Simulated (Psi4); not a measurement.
# DLPNO-MP2/6-311++G(2d,2p) (DKH2, density fitting, density fitting for correlation, pno convergence normal) run of Be2O2 ((BeO)2 ring), part 2 of 2

Psi4 1.11.

## Step 3: The distorted shape

be2o2.in

```
memory 1.6 GB

molecule {
  Be
  O 1 R2
  Be 2 R3 1 A3
  O 1 R4 2 A4 3 D4

  R2 = 1.537171
  R3 = 1.437839
  A3 = 73.85368
  R4 = 1.469616
  A4 = 109.93891
  D4 = -2.98112
  symmetry c1
}

set {
  basis 6-311++G(2d,2p)
  reference rhf
  scf_type df
  freeze_core true
  pno_convergence normal
  relativistic dkh
  dkh_order 2
}

energy("dlpno-mp2")
print_variables()
```

Command:

```console
$ psi4 -n 1 be2o2.in be2o2.out
```

be2o2.out:

```text
Psi4 1.11 release

Relativistic analytic gradients are not implemented yet, re-routing to finite differences.

   => Loading Basis Set <=

    Name: 6-311++G(2D,2P)
    Role: ORBITAL
    Keyword: BASIS

         ---------------------------------------------------------
                                   SCF
                              RHF Reference
                        1 Threads,   1525 MiB Core
         ---------------------------------------------------------

  ==> Geometry <==

    Molecular point group: c1
    Full point group: C1

    Geometry (in Angstrom), charge = 0, multiplicity = 1:

       Center              X                  Y                   Z               Mass
    ------------   -----------------  -----------------  -----------------  -----------------
         BE          -0.022977747030     0.690091330219    -0.536258936355     9.012183065000
         O           -0.022977747030     0.690091330219     1.000912063645    15.994914619570
         BE          -0.022977747030    -0.691031605635     0.601061559106     9.012183065000
         O            0.048870934656    -0.689561540947    -1.037424487326    15.994914619570

  Running in c1 symmetry.

  Rotational constants: A =      1.18157  B =      0.34610  C =      0.26781 [cm^-1]
  Rotational constants: A =  35422.48824  B =  10375.86822  C =   8028.70997 [MHz]
  Nuclear repulsion =   63.126984565948476

  Charge       = 0
  Multiplicity = 1
  Electrons    = 24
  Nalpha       = 12
  Nbeta        = 12

  ==> Algorithm <==

  SCF Algorithm Type is DF.
  DIIS enabled.
  MOM disabled.
  Fractional occupation disabled.
  Guess Type is SAD.
  Energy threshold   = 1.00e-08
  Density threshold  = 1.00e-08
  Integral threshold = 1.00e-12

  ==> Primary Basis <==

  Basis Set: 6-311++G(2D,2P)
    Blend: 6-311++G(2D,2P)
    Number of shells: 44
    Number of basis functions: 108
    Number of Cartesian functions: 116
    Spherical Harmonics?: true
    Max angular momentum: 2

   => Loading Basis Set <=

    Name: (6-311++G(2D,2P) AUX)
    Role: JKFIT
    Keyword: DF_BASIS_SCF

   => Loading Basis Set <=

    Name: (6-311++G(2D,2P) AUX)
    Role: DECON
    Keyword: BASIS_RELATIVISTIC

  ==> Integral Setup <==

  DFHelper Memory: AOs need 0.030 GiB; user supplied 1.118 GiB.
  SCF_SUBTYPE=INCORE selected. In-core MEM_DF algorithm will be used.
  Using in-core AOs.

  ==> MemDFJK: Density-Fitted J/K Matrices <==

    J tasked:                   Yes
    K tasked:                   Yes
    wK tasked:                   No
    Memory [MiB]:              1144
    Algorithm:                 Core
    Schwarz Cutoff:           1E-12
    Mask sparsity (%):       0.7030
    Fitting Condition:        1E-10

   => Auxiliary Basis Set <=

  Basis Set: (6-311++G(2D,2P) AUX)
    Blend: AUG-CC-PVTZ-JKFIT + DEF2-UNIVERSAL-JKFIT
    Number of shells: 94
    Number of basis functions: 310
    Number of Cartesian functions: 382
    Spherical Harmonics?: true
    Max angular momentum: 4

    Computing 2-order Douglas-Kroll-Hess integrals.
    Adding Douglas-Kroll-Hess corrections to the potential integrals.
  Minimum eigenvalue in the overlap matrix is 8.5836040182E-05.
  Reciprocal condition number of the overlap matrix is 1.0828635602E-05.
    Using symmetric orthogonalization.

  ==> Pre-Iterations <==

  SCF Guess: Superposition of Atomic Densities via on-the-fly atomic UHF (no occupation information).

   -------------------------
    Irrep   Nso     Nmo
   -------------------------
     A        108     108
   -------------------------
    Total     108     108
   -------------------------

  ==> Iterations <==

                           Total Energy        Delta E     RMS |[F,P]|

   @DF-RHF iter SAD:  -177.56252773333028   -1.77563e+02   0.00000e+00
   @DF-RHF iter   1:  -178.91678777614439   -1.35426e+00   8.68228e-03 DIIS/ADIIS
   @DF-RHF iter   2:  -179.04855144180874   -1.31764e-01   7.16356e-03 DIIS/ADIIS
   @DF-RHF iter   3:  -179.25743526487673   -2.08884e-01   2.79690e-04 DIIS/ADIIS
   @DF-RHF iter   4:  -179.25802490253358   -5.89638e-04   1.34685e-04 DIIS/ADIIS
   @DF-RHF iter   5:  -179.25812919856793   -1.04296e-04   5.84976e-05 DIIS
   @DF-RHF iter   6:  -179.25815835236844   -2.91538e-05   1.38579e-05 DIIS
   @DF-RHF iter   7:  -179.25816177817546   -3.42581e-06   3.48409e-06 DIIS
   @DF-RHF iter   8:  -179.25816208620449   -3.08029e-07   1.12510e-06 DIIS
   @DF-RHF iter   9:  -179.25816212022713   -3.40226e-08   3.10714e-07 DIIS
   @DF-RHF iter  10:  -179.25816212254341   -2.31628e-09   4.96036e-08 DIIS
   @DF-RHF iter  11:  -179.25816212260312   -5.97140e-11   1.58830e-08 DIIS
   @DF-RHF iter  12:  -179.25816212260966   -6.53699e-12   4.78712e-09 DIIS
  Energy and wave function converged.

  ==> Post-Iterations <==

    Orbital Energies [Eh]
    ---------------------

    Doubly Occupied:

       1A    -20.509578     2A    -20.502634     3A     -4.697579
       4A     -4.680207     5A     -1.245012     6A     -1.199648
       7A     -0.565274     8A     -0.514024     9A     -0.487567
      10A     -0.484100    11A     -0.446449    12A     -0.409620

    Virtual:

      13A     -0.010745    14A      0.018212    15A      0.046063
      16A      0.054531    17A      0.055220    18A      0.057029
      19A      0.064128    20A      0.071482    21A      0.075701
      22A      0.117139    23A      0.150784    24A      0.161275
      25A      0.168834    26A      0.189717    27A      0.201887
      28A      0.222464    29A      0.287976    30A      0.294722
      31A      0.309419    32A      0.337036    33A      0.343820
      34A      0.347711    35A      0.366840    36A      0.380614
      37A      0.386918    38A      0.395631    39A      0.442122
      40A      0.447900    41A      0.453689    42A      0.463970
      43A      0.475101    44A      0.488096    45A      0.529584
      46A      0.558778    47A      0.583934    48A      0.593911
      49A      0.610470    50A      0.690576    51A      0.700395
      52A      0.773764    53A      0.782682    54A      0.947658
      55A      1.204129    56A      1.213038    57A      1.276505
      58A      1.283128    59A      1.319161    60A      1.354461
      61A      1.367518    62A      1.377547    63A      1.395751
      64A      1.433887    65A      1.437356    66A      1.493180
      67A      1.509491    68A      1.517345    69A      1.541554
      70A      1.554180    71A      1.759081    72A      1.768536
      73A      1.818260    74A      1.883351    75A      1.969408
      76A      2.025060    77A      2.036367    78A      2.045027
      79A      2.103261    80A      2.215094    81A      2.220204
      82A      2.276856    83A      2.330334    84A      2.495178
      85A      2.836323    86A      2.936673    87A      3.018404
      88A      3.086013    89A      5.627111    90A      5.651984
      91A      5.719947    92A      5.785787    93A      5.849845
      94A      5.924332    95A      7.414551    96A      7.431604
      97A      7.475101    98A      7.486616    99A      7.551153
     100A      7.579440   101A      7.678204   102A      7.816693
     103A      7.866160   104A      7.932432   105A      8.820299
     106A      9.439138   107A     50.998179   108A     51.009364

    Final Occupation by Irrep:
              A
    DOCC [    12 ]
    NA   [    12 ]
    NB   [    12 ]

  @DF-RHF Final Energy:  -179.25816212260966

   => Energetics <=

    Nuclear Repulsion Energy =             63.1269845659484758
    One-Electron Energy =                -373.2869069266260453
    Two-Electron Energy =                 130.9017602380679079
    Total Energy =                       -179.2581621226096615

Computation Completed

Properties will be evaluated at   0.000000,   0.000000,   0.000000 [a0]

Properties computed using the SCF density matrix

 Multipole Moments:

 ------------------------------------------------------------------------------------
     Multipole            Electronic (a.u.)      Nuclear  (a.u.)        Total (a.u.)
 ------------------------------------------------------------------------------------

 L = 1.  Multiply by 2.5417464519 to convert [e a0] to [Debye]
 Dipole X            :         -0.1668378            0.0440751           -0.1227628
 Dipole Y            :          0.0126538            0.0009018            0.0135556
 Dipole Z            :          0.3105064           -0.0621510            0.2483553
 Magnitude           :                                                    0.2773713

 ------------------------------------------------------------------------------------

	total time  =          1 seconds =       0.02 minutes

  //>>>>>>>>>>>>>>>>>>>>>>>>>>>>>>>>>>>//
  //             DLPNO-MP2             //
  //<<<<<<<<<<<<<<<<<<<<<<<<<<<<<<<<<<<//

   => Loading Basis Set <=

    Name: (6-311++G(2D,2P) AUX)
    Role: RIFIT
    Keyword: DF_BASIS_MP2

   --------------------------------------------
                     DLPNO-MP2
   --------------------------------------------

  DLPNO convergence set to NORMAL.

  Detailed DLPNO thresholds and cutoffs:
    T_CUT_DO     = 1.000e-02
    T_CUT_PNO    = 1.000e-08
    T_CUT_DO_IJ  = 1.000e-05
    T_CUT_PRE    = 1.000e-06
    T_CUT_DO_PRE = 3.000e-02
    T_CUT_MKN    = 1.000e-03
    T_CUT_CLMO   = 1.000e-04
    T_CUT_CPAO   = 1.000e-04
    S_CUT        = 1.000e-08
    F_CUT        = 1.000e-05

  ==> Boys Localizer <==

    Convergence =   1.000E-12
    Maxiter     =        1000

    Iteration                   Metric       Residual
    @Boys    0   1.2323383235612049E+01              -
    @Boys    1   3.8143957508337380E+01   2.095250E+00
    @Boys    2   4.0798060446772361E+01   6.958122E-02
    @Boys    3   4.0944576871688191E+01   3.591260E-03
    @Boys    4   4.0969137766428780E+01   5.998571E-04
    @Boys    5   4.0991983131753081E+01   5.576238E-04
    @Boys    6   4.1002875367201128E+01   2.657162E-04
    @Boys    7   4.1007008982014021E+01   1.008128E-04
    @Boys    8   4.1012064153218056E+01   1.232758E-04
    @Boys    9   4.1015390972931208E+01   8.111808E-05
    @Boys   10   4.1019135600657435E+01   9.129811E-05
    @Boys   11   4.1022470670510366E+01   8.130522E-05
    @Boys   12   4.1026023025071133E+01   8.659533E-05
    @Boys   13   4.1028481474958262E+01   5.992416E-05
    @Boys   14   4.1030879539263758E+01   5.844877E-05
    @Boys   15   4.1033186758081555E+01   5.623128E-05
    @Boys   16   4.1034675023177556E+01   3.626979E-05
    @Boys   17   4.1036296074330480E+01   3.950442E-05
    @Boys   18   4.1037473044534522E+01   2.868120E-05
    @Boys   19   4.1038192941567900E+01   1.754243E-05
    @Boys   20   4.1038830307844243E+01   1.553105E-05
    @Boys   21   4.1039459812730080E+01   1.533925E-05
    @Boys   22   4.1040096668172886E+01   1.551812E-05
    @Boys   23   4.1040374123901742E+01   6.760601E-06
    @Boys   24   4.1040622528634046E+01   6.052692E-06
    @Boys   25   4.1040883222615854E+01   6.352096E-06
    @Boys   26   4.1041116105954913E+01   5.674423E-06
    @Boys   27   4.1041218539394755E+01   2.495874E-06
    @Boys   28   4.1041349329288920E+01   3.186794E-06
    @Boys   29   4.1041456523812741E+01   2.611866E-06
    @Boys   30   4.1041526002131967E+01   1.692881E-06
    @Boys   31   4.1041588584681477E+01   1.524859E-06
    @Boys   32   4.1041620364103231E+01   7.743224E-07
    @Boys   33   4.1041646744103979E+01   6.427622E-07
    @Boys   34   4.1041668237205627E+01   5.236900E-07
    @Boys   35   4.1041687184876977E+01   4.616691E-07
    @Boys   36   4.1041703600756662E+01   3.999806E-07
    @Boys   37   4.1041713536793381E+01   2.420961E-07
    @Boys   38   4.1041721710417065E+01   1.991541E-07
    @Boys   39   4.1041728429478816E+01   1.637130E-07
    @Boys   40   4.1041732371459481E+01   9.604812E-08
    @Boys   41   4.1041735308215905E+01   7.155537E-08
    @Boys   42   4.1041737773231191E+01   6.006119E-08
    @Boys   43   4.1041740492847282E+01   6.626464E-08
    @Boys   44   4.1041741878016751E+01   3.375026E-08
    @Boys   45   4.1041743601567909E+01   4.199508E-08
    @Boys   46   4.1041744597316985E+01   2.426186E-08
    @Boys   47   4.1041745487297838E+01   2.168477E-08
    @Boys   48   4.1041746116754652E+01   1.533699E-08
    @Boys   49   4.1041746636378093E+01   1.266085E-08
    @Boys   50   4.1041747073921940E+01   1.066095E-08
    @Boys   51   4.1041747368577177E+01   7.179403E-09
    @Boys   52   4.1041747611013399E+01   5.907064E-09
    @Boys   53   4.1041747744532387E+01   3.253248E-09
    @Boys   54   4.1041747887914717E+01   3.493573E-09
    @Boys   55   4.1041747990908682E+01   2.509493E-09
    @Boys   56   4.1041748081742320E+01   2.213201E-09
    @Boys   57   4.1041748150104652E+01   1.665678E-09
    @Boys   58   4.1041748219580491E+01   1.692809E-09
    @Boys   59   4.1041748259189177E+01   9.650828E-10
    @Boys   60   4.1041748291963870E+01   7.985696E-10
    @Boys   61   4.1041748342954349E+01   1.242405E-09
    @Boys   62   4.1041748367869978E+01   6.070801E-10
    @Boys   63   4.1041748391387898E+01   5.730243E-10
    @Boys   64   4.1041748409302912E+01   4.365071E-10
    @Boys   65   4.1041748425380149E+01   3.917289E-10
    @Boys   66   4.1041748437664864E+01   2.993224E-10
    @Boys   67   4.1041748444976470E+01   1.781504E-10
    @Boys   68   4.1041748449167635E+01   1.021195E-10
    @Boys   69   4.1041748454781363E+01   1.367809E-10
    @Boys   70   4.1041748459133153E+01   1.060333E-10
    @Boys   71   4.1041748461274437E+01   5.217333E-11
    @Boys   72   4.1041748463578351E+01   5.613585E-11
    @Boys   73   4.1041748464664394E+01   2.646191E-11
    @Boys   74   4.1041748465942035E+01   3.113028E-11
    @Boys   75   4.1041748466860582E+01   2.238080E-11
    @Boys   76   4.1041748467851541E+01   2.414513E-11
    @Boys   77   4.1041748468552747E+01   1.708519E-11
    @Boys   78   4.1041748469048365E+01   1.207594E-11
    @Boys   79   4.1041748469329221E+01   6.843184E-12
    @Boys   80   4.1041748469545510E+01   5.269980E-12
    @Boys   81   4.1041748469751674E+01   5.023275E-12
    @Boys   82   4.1041748469935300E+01   4.474116E-12
    @Boys   83   4.1041748470063197E+01   3.116283E-12
    @Boys   84   4.1041748470144569E+01   1.982648E-12
    @Boys   85   4.1041748470223844E+01   1.931576E-12
    @Boys   86   4.1041748470259506E+01   8.689235E-13

    Boys Localizer converged.

  ==> Forming Local MO Domains <==

    Auxiliary BFs per Local MO:
      Average =  400 AUX BFs (3 atoms)
      Min     =  308 AUX BFs (3 atoms)
      Max     =  414 AUX BFs (4 atoms)

    Projected AOs per Local MO:
      Average =  108 PAOs (4 atoms)
      Min     =  108 PAOs (4 atoms)
      Max     =  108 PAOs (4 atoms)

    Local MOs per Local MO:
      Average =    8 LMOs
      Min     =    8 LMOs
      Max     =    8 LMOs

    Screened 0 of 64 LMO pairs (0.00 %)
             0 pairs met overlap criteria
             8 pairs met energy criteria

    Screened LMO pair energy =  0.000000000000

  ==> Merging LMO Domains into LMO Pair Domains <==

    Auxiliary BFs per Local MO pair:
      Average =  412 AUX BFs (3 atoms)
      Min     =  308 AUX BFs (3 atoms)
      Max     =  414 AUX BFs (4 atoms)

    Local MOs per Local MO pair:
      Average =    8 LMOs
      Min     =    8 LMOs
      Max     =    8 LMOs

    Projected AOs per Local MO pair:
      Average =  108 PAOs (4 atoms)
      Min     =  108 PAOs (4 atoms)
      Max     =  108 PAOs (4 atoms)

    Coefficient sparsity in AO -> LMO transform:   0.00 %
    Coefficient sparsity in AO -> PAO transform:   0.00 %
    Coefficient sparsity in combined transforms:   0.00 %

    Storing transformed LMO/PAO integrals in sparse format.
    Required memory: 0.003 GiB (0.00 % reduction from dense format)

  ==> Transforming 3-Index Integrals to LMO/PAO basis <==

  ==> Forming Pair Natural Orbitals <==

    Natural Orbitals per Local MO pair:
      Avg:  54 NOs
      Min:  45 NOs
      Max:  59 NOs

    PNO truncation energy = -0.000024992769

  ==> Local MP2 <==

    E_CONVERGENCE = 1.00e-06
    R_CONVERGENCE = 1.00e-06

                     Corr. Energy    Delta E     Max R
  @LMP2 iter   0:  -0.512958793086 -5.130e-01  5.097e-04
  @LMP2 iter   1:  -0.520990395184 -8.032e-03  1.650e-04
  @LMP2 iter   2:  -0.521439846587 -4.495e-04  4.436e-05
  @LMP2 iter   3:  -0.521488430705 -4.858e-05  1.193e-05
  @LMP2 iter   4:  -0.521491054904 -2.624e-06  1.969e-06
  @LMP2 iter   5:  -0.521491161232 -1.063e-07  6.125e-07

  Total DLPNO-MP2 Correlation Energy:  -0.521516154001
    MP2 Correlation Energy:            -0.521491161232
    LMO Truncation Correction:          0.000000000000
    PNO Truncation Correction:         -0.000024992769

	total time  =          1 seconds =       0.02 minutes

  Variable Map:
  ----------------------------------------------------------------------------
  "CURRENT CORRELATION ENERGY"           =>      -0.521516154001
  "CURRENT ENERGY"                       =>    -179.779678276611
  "CURRENT REFERENCE ENERGY"             =>    -179.258162122610
  "CUSTOM SCS-MP2 CORRELATION ENERGY"    =>      -0.501120092758
  "CUSTOM SCS-MP2 TOTAL ENERGY"          =>    -179.759282215368
  "DD SOLVATION ENERGY"                  =>       0.000000000000
  "HF KINETIC ENERGY"                    =>     179.578051797174
  "HF POTENTIAL ENERGY"                  =>    -358.836213919783
  "HF TOTAL ENERGY"                      =>    -179.258162122610
  "HF VIRIAL RATIO"                      =>       1.998218659400
  "MP2 CORRELATION ENERGY"               =>      -0.521516154001
  "MP2 DOUBLES ENERGY"                   =>      -0.521516154001
  "MP2 OPPOSITE-SPIN CORRELATION ENERGY" =>      -0.377630442846
  "MP2 SAME-SPIN CORRELATION ENERGY"     =>      -0.143890684028
  "MP2 SINGLES ENERGY"                   =>       0.000000000000
  "MP2 TOTAL ENERGY"                     =>    -179.779678276611
  "NUCLEAR REPULSION ENERGY"             =>      63.126984565948
  "ONE-ELECTRON ENERGY"                  =>    -373.286906926626
  "PCM POLARIZATION ENERGY"              =>       0.000000000000
  "PE ENERGY"                            =>       0.000000000000
  "SCF ITERATION ENERGY"                 =>    -179.258162122610
  "SCF ITERATIONS"                       =>      12.000000000000
  "SCF TOTAL ENERGY"                     =>    -179.258162122610
  "SCS-MP2 CORRELATION ENERGY"           =>      -0.501120092758
  "SCS-MP2 TOTAL ENERGY"                 =>    -179.759282215368
  "TWO-ELECTRON ENERGY"                  =>     130.901760238068

  Array Variable Map:
  ----------------------------------------------------------------------------
  "CURRENT DIPOLE"                       =>      -0.122762756745 ... 0.248355339710 1 by 3
  "SCF DIPOLE"                           =>      -0.122762756745 ... 0.248355339710 1 by 3
  "SCF TOTAL ENERGIES"                   =>    -177.562527733330 ... -179.258162122610 1 by 13

    Psi4 run time: 0:00:01.81
```

It took 2.8 s on 1 thread of Intel Xeon at 2.60GHz (Ice Lake), shared host; peak memory 0.23 GiB.

## Step 4: Results

The summary covers parts 1 to 2.

Level: DLPNO-MP2/6-311++G(2d,2p) (DKH2, density fitting, density fitting for correlation, pno convergence normal), 4 core orbitals frozen.

| quantity | value |
| --- | --- |
| first shape: total energy | -179.78457 Eh |
| first shape: HOMO energy (Hartree–Fock orbitals) | -11.03 eV |
| first shape: LUMO energy (Hartree–Fock orbitals) | -0.27 eV |
| first shape: HOMO–LUMO gap (Hartree–Fock orbitals) | 10.76 eV |
| first shape: correlation energy (4 core orbitals frozen) | -519.0 mEh |
| distorted shape: total energy | -179.77968 Eh |
| distorted shape: HOMO energy (Hartree–Fock orbitals) | -11.15 eV |
| distorted shape: LUMO energy (Hartree–Fock orbitals) | -0.29 eV |
| distorted shape: HOMO–LUMO gap (Hartree–Fock orbitals) | 10.85 eV |
| distorted shape: correlation energy (4 core orbitals frozen) | -521.5 mEh |
| energy change with the atoms displaced | 0.133 eV |

In words: With the atoms displaced the energy rises by 0.13 eV (3.1 kcal/mol). The first shape isn't relaxed at this level, so the change isn't measured from a minimum.
